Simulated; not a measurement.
# BiBrO: Wannier functions and tight-binding models

Aim: build maximally localised Wannier functions for BiBrO from several sets of trial orbitals, and check spreads and centres, and how well the models interpolate the bands. Plan: PBE, anion s p, 4×4×2; PBE, anion s p, 6×6×4; PBE, anion p, 4×4×2; PBE, cation s and anion p, disentangled, 4×4×2; r2SCAN, anion s p, 4×4×2; r2SCAN, anion p, 4×4×2; r2SCAN, cation s and anion p, disentangled, 4×4×2 (level, trial orbitals, Wannier mesh).

Computed with an electronic-structure code (plane waves, PAW, unless a step's input says otherwise).

## Step 1: The structure to begin with

Symmetry: P4/nmm, No. 129, tetragonal system. Conventional cell: a = 3.919 Å, b = 3.919 Å, c = 8.159 Å, α = 90.00°, β = 90.00°, γ = 90.00°. Around Bi (site symmetry 4mm) lie 4 O at 2.32 Å and 4 Br at 3.18 Å. Br (site symmetry 4mm) is surrounded by 4 Bi at 3.18 Å. O (site symmetry -4m2) has 4 Bi at 2.32 Å as nearest neighbours.

Coordinates:

```xyz
6
Lattice="3.9194 0.0000 0.0000 0.0000 3.9194 0.0000 0.0000 0.0000 8.1585" Properties=species:S:1:pos:R:3 pbc="T T T"
Bi    0.0000    1.9597    1.2445
Bi    1.9597    0.0000    6.9141
Br    0.0000    1.9597    5.3648
Br    1.9597    0.0000    2.7938
O     0.0000    0.0000    0.0000
O     1.9597    1.9597    0.0000
```

Cell and atoms come from an earlier r2SCAN+rVV10 relaxation. No run includes spin-orbit coupling, which matters for Bi.

## Step 2: PBE, anion s p, 4×4×2

input.yaml reads:

```yaml
crystal:
  lattice:
    - [3.9193668204, 0.0, 0.0]
    - [0.0, 3.9193668204, 0.0]
    - [0.0, 0.0, 8.1585402717]
  atoms:
    - { symbol: Bi, position: [0.0, 0.5, 0.1525374214] }
    - { symbol: Bi, position: [0.5, 0.0, 0.8474625786] }
    - { symbol: Br, position: [0.0, 0.5, 0.657564939] }
    - { symbol: Br, position: [0.5, 0.0, 0.342435061] }
    - { symbol: O, position: [0.0, 0.0, 0.0] }
    - { symbol: O, position: [0.5, 0.5, 0.0] }
kpoints:
  mp_grid: { grid: [6, 6, 4] }
  band_path:
    path:
      - [[0.0, 0.0, 0.0], [-1.126204593261e-51, 0.5, 7.876753707511e-35], [0.5, 0.5, -1.251528766669e-33], [0.0, 0.0, 0.0], [-2.673723783781e-50, -2.768028453199e-51, 0.5], [-2.673723783781e-50, 0.5, 0.5], [0.5, 0.5, 0.5], [-2.673723783781e-50, -2.768028453199e-51, 0.5]]
      - [[-1.126204593261e-51, 0.5, 7.876753707511e-35], [-2.673723783781e-50, 0.5, 0.5]]
      - [[0.5, 0.5, -1.251528766669e-33], [0.5, 0.5, 0.5]]
    npoints: 10
hamiltonian:
  xc: pbe
scf:
  occupations: { method: fixed }
  n_extra_bands: 6
output:
  forces: false
  stress: false
  eigenvalues: true
  wannier:
    kmesh: [4, 4, 2]
    projections:
      - { species: O, l: s, shell: 2 }
      - { species: O, l: p, shell: 2 }
      - { species: Br, l: s, shell: 4 }
      - { species: Br, l: p, shell: 4 }
    minimise: true
    write_hr: true
    conv_tol: 1.0e-08
    max_iter: 3000
```

The run is started by

```
dft run input.yaml --threads 4 --pin off --max-ram 5529MiB --backend cpu --events-out ev --progress --plain --runs-dir out
```

Further steps of the session: PBE, anion s p, 6×6×4; PBE, anion p, 4×4×2; PBE, cation s and anion p, disentangled, 4×4×2; r2SCAN, anion s p, 4×4×2; r2SCAN, anion p, 4×4×2; r2SCAN, cation s and anion p, disentangled, 4×4×2.

Q: Predict the results of all the runs planned. Wanted: total spread, PBE, anion s p, 4×4×2; total spread, PBE, anion s p, 6×6×4; total spread, PBE, anion p, 4×4×2; total spread, PBE, cation s and anion p, disentangled, 4×4×2; total spread, r2SCAN, anion s p, 4×4×2; total spread, r2SCAN, anion p, 4×4×2; total spread, r2SCAN, cation s and anion p, disentangled, 4×4×2; centres of the first set.

**Answer**, as computed:

| quantity | value |
| --- | --- |
| total spread, PBE, anion s p, 4×4×2 | 26.95 Å² over 16 functions |
| total spread, PBE, anion s p, 6×6×4 | 28.59 Å² over 16 functions |
| total spread, PBE, anion p, 4×4×2 | 26.22 Å² over 12 functions |
| total spread, PBE, cation s and anion p, disentangled, 4×4×2 | 27.33 Å² over 14 functions |
| total spread, r2SCAN, anion s p, 4×4×2 | 26.25 Å² over 16 functions |
| total spread, r2SCAN, anion p, 4×4×2 | 25.51 Å² over 12 functions |
| total spread, r2SCAN, cation s and anion p, disentangled, 4×4×2 | 27.34 Å² over 14 functions |
| centres of the first set | 0.43 to 0.57 Å from the nearest atom |

What this shows: With PBE, anion s p, 4×4×2 the 16 functions move off the atoms, with a mean spread of 1.68 Å²; 89 % of the total is gauge invariant. The total spread goes from 26.95 Å² on 4×4×2 to 28.59 Å² on 6×6×4: finite differences in k understate it on coarse meshes, while the largest miss of a band goes from 0.09 to 0.02 eV. On one set and mesh the functional gives 26.95 (PBE), 26.25 (r2SCAN) Å². The disentangled models miss some band by up to 2.4 eV, which may lie outside their frozen windows.

Cost: 7 timed runs behind this (inputs of 6 atoms) took 6.3 to 19 s of wall time each (median 11 s), on 4 threads of Arm Neoverse V1. The hosts were shared, and the program was a development build.
